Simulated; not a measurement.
# HgGe2: a trial structure relaxed

Where does HgGe2 go from the start given, tetragonal zirconia type (P4_2/nmc, No. 137)?

Computed with an electronic-structure code (DFT PBE, scalar-relativistic, plane waves, PAW, unless a step's input says otherwise).

**1. The structure to begin with**

It takes space group P4_2/nmc (No. 137, tetragonal). The conventional cell has a = 4.479 Å, b = 4.479 Å, c = 6.448 Å, α = 90.00°, β = 90.00°, γ = 90.00°. Ge (site symmetry 2mm) has 4 Hg at 2.59 to 2.95 Å as nearest neighbours. Hg (site symmetry -4m2) has 8 Ge at 2.59 to 2.95 Å as nearest neighbours.

Coordinates:

```cif
data_structure
_symmetry_space_group_name_H-M 'P 1'
_symmetry_Int_Tables_number 1
_cell_length_a 4.4791
_cell_length_b 4.4791
_cell_length_c 6.4482
_cell_angle_alpha 90.000
_cell_angle_beta 90.000
_cell_angle_gamma 90.000
_cell_volume 129.36
loop_
_atom_site_label
_atom_site_type_symbol
_atom_site_fract_x
_atom_site_fract_y
_atom_site_fract_z
_atom_site_occupancy
Ge1 Ge 0.00000 0.50000 0.20300 1
Ge2 Ge 0.00000 0.50000 0.70300 1
Ge3 Ge 0.50000 0.00000 0.29700 1
Ge4 Ge 0.50000 0.00000 0.79700 1
Hg1 Hg 0.00000 0.00000 0.00000 1
Hg2 Hg 0.50000 0.50000 0.50000 1
```

**2. Probe: one point at the start**

File input.yaml:

```yaml
crystal:
  lattice:
    - [4.4790809045, 0.0, 0.0]
    - [0.0, 4.4790809045, 0.0]
    - [0.0, 0.0, 6.4481526772]
  atoms:
    - { symbol: Ge, position: [0.0, 0.5, 0.203] }
    - { symbol: Ge, position: [0.0, 0.5, 0.703] }
    - { symbol: Ge, position: [0.5, 0.0, 0.297] }
    - { symbol: Ge, position: [0.5, 0.0, 0.797] }
    - { symbol: Hg, position: [0.0, 0.0, 0.0] }
    - { symbol: Hg, position: [0.5, 0.5, 0.5] }
basis:
  ecutwfc: 420
kpoints:
  mp_grid: { grid: [4, 4, 4] }
hamiltonian:
  xc: pbe
scf:
  occupations: { method: gaussian, width: 0.1 }
  lower_state_search: "off"
output:
  forces: true
  stress: true
  eigenvalues: true
```

Run with:

```
$ dft run input.yaml --threads 1 --pin off --max-ram 2560MiB --backend cpu --events-out ev --progress --plain --runs-dir out
```

What it wrote, shortened:

```text
[...]
SCF converged after 6 iterations
Free energy (F): -44803.629790 eV
[...]
E sigma→0 (E₀):  -44803.621711 eV
Entropy (-TS):   -0.016157 eV (-2.693 meV/atom)
Fermi energy:    12.104068 eV
[...]
--- Forces (eV/Å), atoms counted from 1 ---
  atom   1  Ge     0.00000000     0.00000000     1.03933522
  atom   2  Ge     0.00000000     0.00000000     1.03933522
  atom   3  Ge     0.00000000     0.00000000    -1.03933522
  atom   4  Ge     0.00000000     0.00000000    -1.03933522
  atom   5  Hg     0.00000000     0.00000000     0.00000000
  atom   6  Hg     0.00000000     0.00000000    -0.00000000
[...]
--- Stress (GPa, compression-positive) ---
        9.282519       0.000000       0.000000
        0.000000       9.282519       0.000000
        0.000000       0.000000       9.246347
  P = ⅓ Tr σ = 9.2705 GPa (92.705 kbar)
--- Band table (eV; the first three rows and the last of 18) ---
[...]
```

It took 6.4 s on 1 thread of Intel Xeon Platinum 8488C (Sapphire Rapids), shared host; peak memory 0.45 GiB.

Read-out: pressure 9.3 GPa, largest force 1.04 eV/Å, gap on this mesh none (metal). With stress or forces this large, a rough relaxation on a coarse mesh goes ahead of the careful one.

**3. A loose first relaxation**

Changes to input.yaml since step 2:

```diff
@@ -25 +25,6 @@
   eigenvalues: true
+relax:
+  adjacent_minimum: "off"
+  f_tol: 0.04
+  max_steps: 70
+  cell: { stress_tol: 0.4 }
```

Run with:

```
$ dft run input.yaml --threads 1 --pin off --max-ram 2560MiB --backend cpu --events-out ev --progress --plain --runs-dir out
```

What it wrote:

```text
Warning: RAYON_NUM_THREADS=1 ignored (pool sized by the plan → 1); use --threads N
Engine: dft, x86_64-unknown-linux-gnu
Pseudopotentials: kind: paw
Pseudopotential: Ge, paw, valence charge 14, recommended cutoff 420 eV (normal), Ge.paw
Pseudopotential: Hg, paw, valence charge 20, recommended cutoff 420 eV (normal), Hg.paw
Functional definition: PBE
  parameter kappa = 0.804
  parameter beta = 0.06672455060314922
  exchange = pbe_x(kappa = kappa, mu = beta*pi^2/3)
  correlation = pbe_c(beta = beta)
Crystal: 6 atoms, lattice volume = 129.364 Å³
Basis set: ecut = 420 eV, 2517 PW (Γ), exchange–correlation on 60×60×90 points (8 copies of the dense FFT grid, shifted against one another)
Bands: 58, of which v1, the nominal top of the filled ones, is band 48 counted from 1 (47 counted from 0)
Symmetry: 16 space group operations
Space group: P42/nmc (ITA 137), of the structure as read, at distance tolerance 5.1e-5 Å
k-points: 18 of 64
Non-local potential: Ge, projectors of the file, l = 0: 2, l = 1: 2, l = 2: 3, l = 3: 1
Non-local potential: Hg, projectors of the file, l = 0: 3, l = 1: 2, l = 2: 2, l = 3: 1
PAW form: soft (Blöchl's): semilocal exchange-correlation on the pseudo side does not see the compensation charge
PAW one-centre angular grid: Ge, 590 points (default); XC on 64 Gauss nodes
PAW one-centre angular grid: Hg, 590 points (default); XC on 64 Gauss nodes
Initial density: superposition of atomic densities (neutral atoms: chi_scale 0, normalization atom), corrected by the library's trained network
Initial wavefunctions: pseudopotential atomic-orbital guess
Functional: x = pbe(κ = 0.804, μ = 0.2195149727645171), c = pbe(β = 0.06672455060314922)
SCF iter   1: F=—  HF=-44803.627131 eV  |F-HF|=—  |Δ(HF+E_count)|=         —  Δρ=1.60e-3  dr2=2.65e-3  ethr=1.77e-3  ⟨swp⟩=5.9  Hψ=3588  notcnv=0  defer=5
preconditioner: auto → LDOS  [metal: Δε(μ)=0.082 eV  Ē_g=19.169 eV  σ=0.100 eV  W_gap=0.38  n_scr=36 (ndim 8)  ℏωp=29.2 eV  f_vac=0.044  D(μ)=3.23/eV (n_scr^D=20)  β→1.0]
SCF iter   2: F=—  HF=-44803.629654 eV  |F-HF|=—  |Δ(HF+E_count)|=   2.52e-3  Δρ=4.61e-4  dr2=2.89e-4  ethr=2.76e-6  ⟨swp⟩=3.0  Hψ=2244  notcnv=0  defer=6
SCF iter   3: F=—  HF=-44803.629713 eV  |F-HF|=—  |Δ(HF+E_count)|=   5.93e-5  Δρ=1.79e-4  dr2=4.98e-5  ethr=3.01e-7  ⟨swp⟩=2.0  Hψ=1718  notcnv=0  defer=6
SCF iter   4: F=—  HF=-44803.629790 eV  |F-HF|=—  |Δ(HF+E_count)|=   7.74e-5  Δρ=8.72e-5  dr2=7.97e-6  ethr=5.19e-8  ⟨swp⟩=2.0  Hψ=1714  notcnv=0  defer=6
SCF iter   5: F=—  HF=-44803.629789 eV  |F-HF|=—  |Δ(HF+E_count)|=   1.11e-6  Δρ=2.80e-5  dr2=8.99e-7  ethr=8.30e-9  ⟨swp⟩=2.0  Hψ=1714  notcnv=0  defer=6
SCF iter   6: F=-44803.629790 eV  HF=-44803.629790 eV  |F-HF|=1.14e-9  |Δ(HF+E_count)|=   2.76e-7  Δρ=7.49e-6  dr2=9.51e-8  ethr=1.04e-10  ⟨swp⟩=7.2  Hψ=4557  notcnv=0
SCF 1 converged in 6 iterations: F = -44803.629790 eV  dr2 = 9.51e-8
relax step   1: F+E_penalty+E_count = -44803.62978965 eV  Δ(F+E_penalty+E_count) = +0.000e0 eV  max|allowed force component| = 1.039e0 eV/Å  Δτ_max = 0.0000 Å  P = +9.270 GPa  Ω = 129.364 Å³  (6 SCF iters, dr2 threshold 1.00e-7 eV, accepted)
Crystal: 6 atoms, lattice volume = 145.501 Å³
Basis set: ecut = 420 eV, 2863 PW (Γ), exchange–correlation on 60×60×90 points (8 copies of the dense FFT grid, shifted against one another)
Initial density: handed on by an earlier stage of this run
Initial wavefunctions: those handed on with the density
iter 1 solved again at ethr=1.79e-4 eV; its pass at ethr=3.10e-3 eV (dr2=1.72e-1 eV) is discarded
SCF iter   1: F=—  HF=-44804.467433 eV  |F-HF|=—  |Δ(HF+E_count)|=         —  Δρ=8.95e-3  dr2=1.81e-1  ethr=1.79e-4  ⟨swp⟩=1.1  Hψ=4828  notcnv=0
preconditioner: auto → LDOS  [metal: Δε(μ)=0.074 eV  Ē_g=18.694 eV  σ=0.100 eV  W_gap=0.39  n_scr=36 (ndim 8)  ℏωp=27.5 eV  f_vac=0.072  D(μ)=2.70/eV (n_scr^D=14)  β→1.0]
SCF iter   2: F=—  HF=-44804.455678 eV  |F-HF|=—  |Δ(HF+E_count)|=   1.18e-2  Δρ=9.10e-3  dr2=1.25e-1  ethr=1.79e-4  ⟨swp⟩=2.0  Hψ=2052  notcnv=0
SCF iter   3: F=—  HF=-44804.419873 eV  |F-HF|=—  |Δ(HF+E_count)|=   3.58e-2  Δρ=1.50e-3  dr2=4.30e-3  ethr=1.31e-4  ⟨swp⟩=2.0  Hψ=2127  notcnv=0  defer=23
SCF iter   4: F=—  HF=-44804.419033 eV  |F-HF|=—  |Δ(HF+E_count)|=   8.40e-4  Δρ=2.51e-4  dr2=1.37e-4  ethr=4.48e-6  ⟨swp⟩=2.0  Hψ=1325  notcnv=0  defer=23
SCF iter   5: F=—  HF=-44804.419119 eV  |F-HF|=—  |Δ(HF+E_count)|=   8.58e-5  Δρ=7.44e-5  dr2=9.78e-6  ethr=1.43e-7  ⟨swp⟩=3.0  Hψ=1738  notcnv=0  defer=23
SCF iter   6: F=—  HF=-44804.419121 eV  |F-HF|=—  |Δ(HF+E_count)|=   1.91e-6  Δρ=2.20e-5  dr2=7.22e-7  ethr=1.02e-8  ⟨swp⟩=2.0  Hψ=1716  notcnv=0  defer=23
SCF iter   7: F=-44804.419121 eV  HF=-44804.419121 eV  |F-HF|=9.82e-8  |Δ(HF+E_count)|=   1.67e-7  Δρ=1.04e-5  dr2=1.10e-7  ethr=6.25e-10  ⟨swp⟩=8.1  Hψ=4278  notcnv=0
SCF 2 converged in 7 iterations: F = -44804.419121 eV  dr2 = 1.10e-7
relax step   2: F+E_penalty+E_count = -44804.41912123 eV  Δ(F+E_penalty+E_count) = -7.893e-1 eV  max|allowed force component| = 3.398e-1 eV/Å  Δτ_max = 0.1563 Å  P = -0.715 GPa  Ω = 145.501 Å³  energy of the carried Pulay correction = -3.882e-3 eV  (7 SCF iters, dr2 threshold 6.00e-7 eV, accepted)
Crystal: 6 atoms, lattice volume = 143.604 Å³
Basis set: ecut = 420 eV, 2823 PW (Γ), exchange–correlation on 60×60×90 points (8 copies of the dense FFT grid, shifted against one another)
iter 1 solved again at ethr=6.14e-6 eV; its pass at ethr=3.10e-3 eV (dr2=5.89e-3 eV) is discarded
SCF iter   1: F=—  HF=-44804.530618 eV  |F-HF|=—  |Δ(HF+E_count)|=         —  Δρ=2.39e-3  dr2=5.67e-3  ethr=6.14e-6  ⟨swp⟩=1.7  Hψ=5126  notcnv=0
preconditioner: auto → LDOS  [metal: Δε(μ)=0.075 eV  Ē_g=18.694 eV  σ=0.100 eV  W_gap=0.40  n_scr=36 (ndim 8)  ℏωp=27.7 eV  f_vac=0.065  D(μ)=2.47/eV (n_scr^D=14)  β→1.0]
SCF iter   2: F=—  HF=-44804.531222 eV  |F-HF|=—  |Δ(HF+E_count)|=   6.04e-4  Δρ=8.17e-4  dr2=1.16e-3  ethr=5.90e-6  ⟨swp⟩=2.0  Hψ=1403  notcnv=0
SCF iter   3: F=—  HF=-44804.531030 eV  |F-HF|=—  |Δ(HF+E_count)|=   1.92e-4  Δρ=4.77e-4  dr2=3.54e-4  ethr=1.21e-6  ⟨swp⟩=2.0  Hψ=1871  notcnv=0
SCF iter   4: F=—  HF=-44804.530974 eV  |F-HF|=—  |Δ(HF+E_count)|=   5.57e-5  Δρ=9.96e-5  dr2=1.81e-5  ethr=3.69e-7  ⟨swp⟩=2.0  Hψ=1467  notcnv=0
SCF iter   5: F=—  HF=-44804.530972 eV  |F-HF|=—  |Δ(HF+E_count)|=   2.48e-6  Δρ=2.58e-5  dr2=1.25e-6  ethr=1.88e-8  ⟨swp⟩=2.1  Hψ=1441  notcnv=0
SCF iter   6: F=-44804.530973 eV  HF=-44804.530973 eV  |F-HF|=2.37e-8  |Δ(HF+E_count)|=   8.74e-7  Δρ=5.48e-6  dr2=7.00e-8  ethr=6.25e-10  ⟨swp⟩=5.2  Hψ=3829  notcnv=0
SCF 3 converged in 6 iterations: F = -44804.530973 eV  dr2 = 7.00e-8
relax step   3: F+E_penalty+E_count = -44804.53097273 eV  Δ(F+E_penalty+E_count) = -1.119e-1 eV  max|allowed force component| = 1.134e-1 eV/Å  Δτ_max = 0.1009 Å  P = -0.326 GPa  Ω = 143.604 Å³  energy of the carried Pulay correction = -3.449e-3 eV  (6 SCF iters, dr2 threshold 6.00e-7 eV, accepted)
Crystal: 6 atoms, lattice volume = 142.620 Å³
Basis set: ecut = 420 eV, 2807 PW (Γ), exchange–correlation on 60×60×90 points (8 copies of the dense FFT grid, shifted against one another)
iter 1 solved again at ethr=1.31e-6 eV; its pass at ethr=3.10e-3 eV (dr2=1.26e-3 eV) is discarded
SCF iter   1: F=—  HF=-44804.543664 eV  |F-HF|=—  |Δ(HF+E_count)|=         —  Δρ=1.07e-3  dr2=1.21e-3  ethr=1.31e-6  ⟨swp⟩=2.6  Hψ=4686  notcnv=0
preconditioner: auto → LDOS  [metal: Δε(μ)=0.061 eV  Ē_g=18.719 eV  σ=0.100 eV  W_gap=0.33  n_scr=36 (ndim 8)  ℏωp=27.8 eV  f_vac=0.066  D(μ)=2.35/eV (n_scr^D=14)  β→1.0]
SCF iter   2: F=—  HF=-44804.543793 eV  |F-HF|=—  |Δ(HF+E_count)|=   1.30e-4  Δρ=5.71e-4  dr2=5.55e-4  ethr=1.27e-6  ⟨swp⟩=2.0  Hψ=1454  notcnv=0
SCF iter   3: F=—  HF=-44804.543717 eV  |F-HF|=—  |Δ(HF+E_count)|=   7.62e-5  Δρ=2.69e-4  dr2=1.12e-4  ethr=5.78e-7  ⟨swp⟩=2.0  Hψ=1871  notcnv=0
SCF iter   4: F=—  HF=-44804.543688 eV  |F-HF|=—  |Δ(HF+E_count)|=   2.85e-5  Δρ=5.73e-5  dr2=5.59e-6  ethr=1.16e-7  ⟨swp⟩=2.0  Hψ=1293  notcnv=0
SCF iter   5: F=-44804.543688 eV  HF=-44804.543688 eV  |F-HF|=7.40e-8  |Δ(HF+E_count)|=   5.95e-7  Δρ=1.15e-5  dr2=2.39e-7  ethr=6.25e-10  ⟨swp⟩=3.1  Hψ=3790  notcnv=0
SCF 4 converged in 5 iterations: F = -44804.543688 eV  dr2 = 2.39e-7
relax step   4: F+E_penalty+E_count = -44804.54368796 eV  Δ(F+E_penalty+E_count) = -1.272e-2 eV  max|allowed force component| = 4.416e-3 eV/Å  Δτ_max = 0.0441 Å  P = +0.029 GPa  Ω = 142.620 Å³  energy of the carried Pulay correction = -3.222e-3 eV  (5 SCF iters, dr2 threshold 6.00e-7 eV, accepted)
Basis set: ecut = 420 eV, 2807 PW (Γ), exchange–correlation on 64×64×96 points (8 copies of the dense FFT grid, shifted against one another)
Initial wavefunctions: pseudopotential atomic-orbital guess (no wavefunctions were taken with the density)
iter 1 solved again at ethr=2.54e-7 eV; its pass at ethr=3.10e-3 eV (dr2=2.44e-4 eV) is discarded
SCF iter   1: F=—  HF=-44804.474325 eV  |F-HF|=—  |Δ(HF+E_count)|=         —  Δρ=2.03e-3  dr2=2.96e-4  ethr=2.54e-7  ⟨swp⟩=3.0  Hψ=5827  notcnv=0
preconditioner: auto → LDOS  [metal: Δε(μ)=0.052 eV  Ē_g=18.728 eV  σ=0.100 eV  W_gap=0.29  n_scr=36 (ndim 8)  ℏωp=27.8 eV  f_vac=0.066  D(μ)=2.35/eV (n_scr^D=14)  β→1.0]
SCF iter   2: F=—  HF=-44804.546940 eV  |F-HF|=—  |Δ(HF+E_count)|=   7.26e-2  Δρ=1.67e-4  dr2=1.05e-4  ethr=2.54e-7  ⟨swp⟩=2.7  Hψ=1454  notcnv=0
SCF iter   3: F=—  HF=-44804.546820 eV  |F-HF|=—  |Δ(HF+E_count)|=   1.20e-4  Δρ=1.25e-4  dr2=2.28e-5  ethr=1.10e-7  ⟨swp⟩=2.0  Hψ=1399  notcnv=0
SCF iter   4: F=—  HF=-44804.547063 eV  |F-HF|=—  |Δ(HF+E_count)|=   2.43e-4  Δρ=7.79e-5  dr2=1.25e-5  ethr=2.37e-8  ⟨swp⟩=2.0  Hψ=1864  notcnv=0
SCF iter   5: F=—  HF=-44804.547102 eV  |F-HF|=—  |Δ(HF+E_count)|=   3.92e-5  Δρ=1.01e-5  dr2=1.22e-7  ethr=1.30e-8  ⟨swp⟩=2.0  Hψ=1403  notcnv=0
SCF iter   6: F=—  HF=-44804.547093 eV  |F-HF|=—  |Δ(HF+E_count)|=   8.86e-6  Δρ=1.88e-6  dr2=7.91e-9  ethr=1.27e-10  ⟨swp⟩=2.0  Hψ=1451  notcnv=0
SCF iter   7: F=-44804.547093 eV  HF=-44804.547093 eV  |F-HF|=8.51e-10  |Δ(HF+E_count)|=   1.17e-8  Δρ=6.98e-7  dr2=7.59e-10  ethr=4.00e-12  ⟨swp⟩=4.3  Hψ=3278  notcnv=0
SCF 5 converged in 7 iterations: F = -44804.547093 eV  dr2 = 7.59e-10
relax step   5: F+E_penalty+E_count = -44804.54709289 eV  Δ(F+E_penalty+E_count) = -3.405e-3 eV  max|allowed force component| = 4.441e-3 eV/Å  Δτ_max = 0.0000 Å  P = +0.049 GPa  Ω = 142.620 Å³  stress off target by 9.85e-2 GPa  SCF on the basis re-selected at this cell (its energy is not comparable with the rows above)  (7 SCF iters)
basis re-selected at this cell: Δ(F+E_penalty+E_count) = -3.405e-3 eV, ΔP = +0.019 GPa vs the last step (what re-selecting the basis moved, of the pressure what is left beyond the Pulay correction that the steps carried, after the strain that the cell walked since its last selection, with what the two solves' SCF thresholds leave and, on support functions, any second-order correction that the steps lacked; it is no measure of the basis error at this ecutwfc). The dense FFT grid was sized anew with the basis: this SCF ran on 32×32×48 points, the steps before it on 30×30×45, so part of this shift can come from that change (see relax.cell in the input reference). This SCF's stress stands 9.85e-2 GPa from its target on what of the cell is left free (relax.cell.stress_tol is 4.00e-1 GPa) and its largest allowed force component is 4.44e-3 eV/Å (relax.f_tol is 4.00e-2 eV/Å): within both
SCF converged after 7 iterations
Free energy (F): -44804.547093 eV
Harris-Foulkes:  -44804.547093 eV  (|F-HF|=8.51e-10)
Internal energy: -44804.535351 eV  (E = F + TS)
E sigma→0 (E₀):  -44804.541222 eV
Entropy (-TS):   -0.011742 eV (-1.957 meV/atom)
Fermi energy:    10.283868 eV
--- Per-component energies (eV) ---
  E_band       = -1475.483020
  E_kinetic    = 1642.788023
  E_local      = -15385.203719  (includes V_loc(G=0)·N_el)
  E_nonlocal   = 1798.729915
  E_hartree    = 6673.829420
  E_xc         = -742.052370
  E_vxc        = -781.051559  (∫ρ·V_xc dr)
  E_paw        = -27948.347936  (= ΣΔE_a)
  E_vpaw       = -2098.409731  (= ΣTr[D̂ρ^β])
  E_aug_tail   = 0.003264  (compensation charges beyond the density's cutoff)
  E_ewald      = -10844.281947
  E_smearing   = -0.011742  (= −TS)
  E_closure    = 0.000000  (closes the sum)
  Σ components = -44804.547093   (vs F -44804.547093, Δ=0.00e0)
--- Forces (eV/Å), atoms counted from 1 ---
  atom   1  Ge     0.00000000     0.00000000     0.00444094
  atom   2  Ge    -0.00000000     0.00000000     0.00444094
  atom   3  Ge    -0.00000000     0.00000000    -0.00444094
  atom   4  Ge     0.00000000     0.00000000    -0.00444094
  atom   5  Hg     0.00000000     0.00000000    -0.00000000
  atom   6  Hg    -0.00000000     0.00000000    -0.00000000
  max |Σ_I F_I| component: 8.47e-19 eV/Å
--- Stress (GPa, compression-positive) ---
        0.023566      -0.000000      -0.000000
       -0.000000       0.023566       0.000000
       -0.000000       0.000000       0.098539
  P = ⅓ Tr σ = 0.0486 GPa (0.486 kbar)
--- Band table (eV; the first three rows and the last of 18) ---
  k-point 0: bands = ["-105.1946", "-105.1946", "-53.6274", "-53.6273", "-53.6162", "-53.6162", "-53.6162", "-53.6162", "-14.4773", "-14.4757", "-14.4645", "-14.4640", "-14.4608", "-14.4548", "-14.4548", "-14.4476", "-14.4476", "-14.4405", "-14.4405", "-14.4401", "-14.4393", "-14.4344", "-14.4344", "-14.4327", "-14.4316", "-14.4139", "-14.4085", "-14.4081", "-1.0378", "1.0826", "1.5022", "2.4587", "2.4587", "2.4921", "2.6540", "2.8205", "2.8205", "2.9599", "3.0166", "3.0707", "4.0672", "5.0114", "5.6633", "7.4195", "7.4195", "10.5570", "10.5570", "11.1850", "11.2966", "11.5994", "11.6914", "12.3106", "12.3106", "14.0221", "14.3949", "14.3949", "14.8633", "15.1428"]
  k-point 1: bands = ["-105.1946", "-105.1946", "-53.6274", "-53.6273", "-53.6162", "-53.6162", "-53.6162", "-53.6162", "-14.4771", "-14.4759", "-14.4635", "-14.4613", "-14.4608", "-14.4538", "-14.4538", "-14.4487", "-14.4487", "-14.4430", "-14.4396", "-14.4396", "-14.4363", "-14.4353", "-14.4353", "-14.4325", "-14.4317", "-14.4178", "-14.4084", "-14.4081", "-0.8490", "0.5146", "1.6144", "2.2987", "2.5028", "2.5028", "2.7566", "2.7566", "2.7710", "2.9357", "3.0244", "3.0627", "4.9126", "5.1584", "5.6021", "7.7169", "7.7169", "9.0570", "9.6908", "9.6908", "11.5634", "11.8496", "12.9095", "13.0804", "13.0804", "14.0413", "14.1965", "14.7570", "14.7570", "14.9877"]
  k-point 2: bands = ["-105.1946", "-105.1946", "-53.6274", "-53.6274", "-53.6162", "-53.6162", "-53.6162", "-53.6162", "-14.4765", "-14.4765", "-14.4624", "-14.4624", "-14.4519", "-14.4519", "-14.4513", "-14.4513", "-14.4512", "-14.4512", "-14.4375", "-14.4375", "-14.4374", "-14.4374", "-14.4322", "-14.4322", "-14.4270", "-14.4270", "-14.4083", "-14.4083", "-0.3002", "-0.3002", "1.9195", "1.9195", "2.6198", "2.6198", "2.6202", "2.6202", "2.8709", "2.8709", "3.0435", "3.0435", "5.4191", "5.4191", "6.7770", "6.7770", "8.5339", "8.5339", "8.5349", "8.5349", "12.3246", "12.3246", "12.6225", "12.6225", "13.9762", "13.9762", "13.9792", "13.9792", "15.7985", "15.7985"]
  k-point 17: bands = ["-105.1946", "-105.1946", "-53.6274", "-53.6274", "-53.6163", "-53.6163", "-53.6163", "-53.6163", "-14.4599", "-14.4599", "-14.4599", "-14.4599", "-14.4544", "-14.4544", "-14.4519", "-14.4519", "-14.4455", "-14.4455", "-14.4455", "-14.4455", "-14.4374", "-14.4374", "-14.4356", "-14.4356", "-14.4220", "-14.4220", "-14.4220", "-14.4220", "1.3462", "1.3462", "1.3462", "1.3462", "2.8205", "2.8205", "2.8848", "2.8848", "2.8882", "2.8882", "3.7581", "3.7581", "3.7581", "3.7581", "4.2217", "4.2217", "6.7967", "6.7967", "10.4493", "10.4493", "10.4493", "10.4493", "12.7069", "12.7069", "14.9195", "14.9195", "15.2596", "15.2596", "15.9082", "15.9082"]
--- Relaxed structure (4 steps of the walk, 4 accepted, 1 SCFs on fresh bases) ---
  F+E_penalty+E_count = -44804.54709289 eV   max|allowed force component| = 4.441e-3 eV/Å   (the final SCF, on the basis selected at the relaxed cell)
  cell:  # Å, volume = 142.6196 Å³
    - [4.5631711839759355, 1.8762226268077474e-33, 0.0]
    - [1.8762226268077474e-33, 4.5631711839759355, 0.0]
    - [0.0, 0.0, 6.849291944310461]
  atoms:
    - { symbol: Ge, position: [2.587066129367762e-33, 0.5, 0.2497298967715342] }
    - { symbol: Ge, position: [-9.38796850269188e-34, 0.5, 0.7497298967715342] }
    - { symbol: Ge, position: [0.5, 1.2182859888989467e-34, 0.2502701032284659] }
    - { symbol: Ge, position: [0.5, 3.5831940849969037e-35, 0.750270103228466] }
    - { symbol: Hg, position: [-1.610645741206107e-33, 1.2182859888989462e-34, -1.076105708297268e-18] }
    - { symbol: Hg, position: [0.5, 0.5, 0.5000000000000001] }
```

Wall time 39 s (1 thread of Intel Xeon Platinum 8488C (Sapphire Rapids), shared host); peak memory 0.49 GiB.

Relaxation path:

```
step  energy from step 1 (eV/cell)  largest force component (eV/Å)  pressure (GPa)  volume (Å³)
   1                        0.0000                          1.0393            9.27       129.36
   2                       -0.7893                          0.3398           -0.71       145.50
   3                       -0.9012                          0.1134           -0.33       143.60
   4                       -0.9139                          0.0044            0.03       142.62
   5                       -0.9173                          0.0044            0.05       142.62
```

Step 1 is the start. Step 5 repeats the geometry before it on a plane-wave basis chosen anew for that cell, so its energy need not be comparable with the rows above.

|  | before | after | change |
| --- | --- | --- | --- |
| a (Å) | 4.479 | 4.563 | +1.9 % |
| b (Å) | 4.479 | 4.563 | +1.9 % |
| c (Å) | 6.448 | 6.849 | +6.2 % |
| volume (Å³/atom) | 21.56 | 23.77 | +10.2 % |
| shortest distance (Å) | 2.594 | 2.852 | +9.9 % |
| space group (0.01 Å) | P4_2/nmc | I4/mmm | changed |

The run keeps the 16 symmetry operations of the start, so it could not have lowered the symmetry.

[end of part 1 of 2]
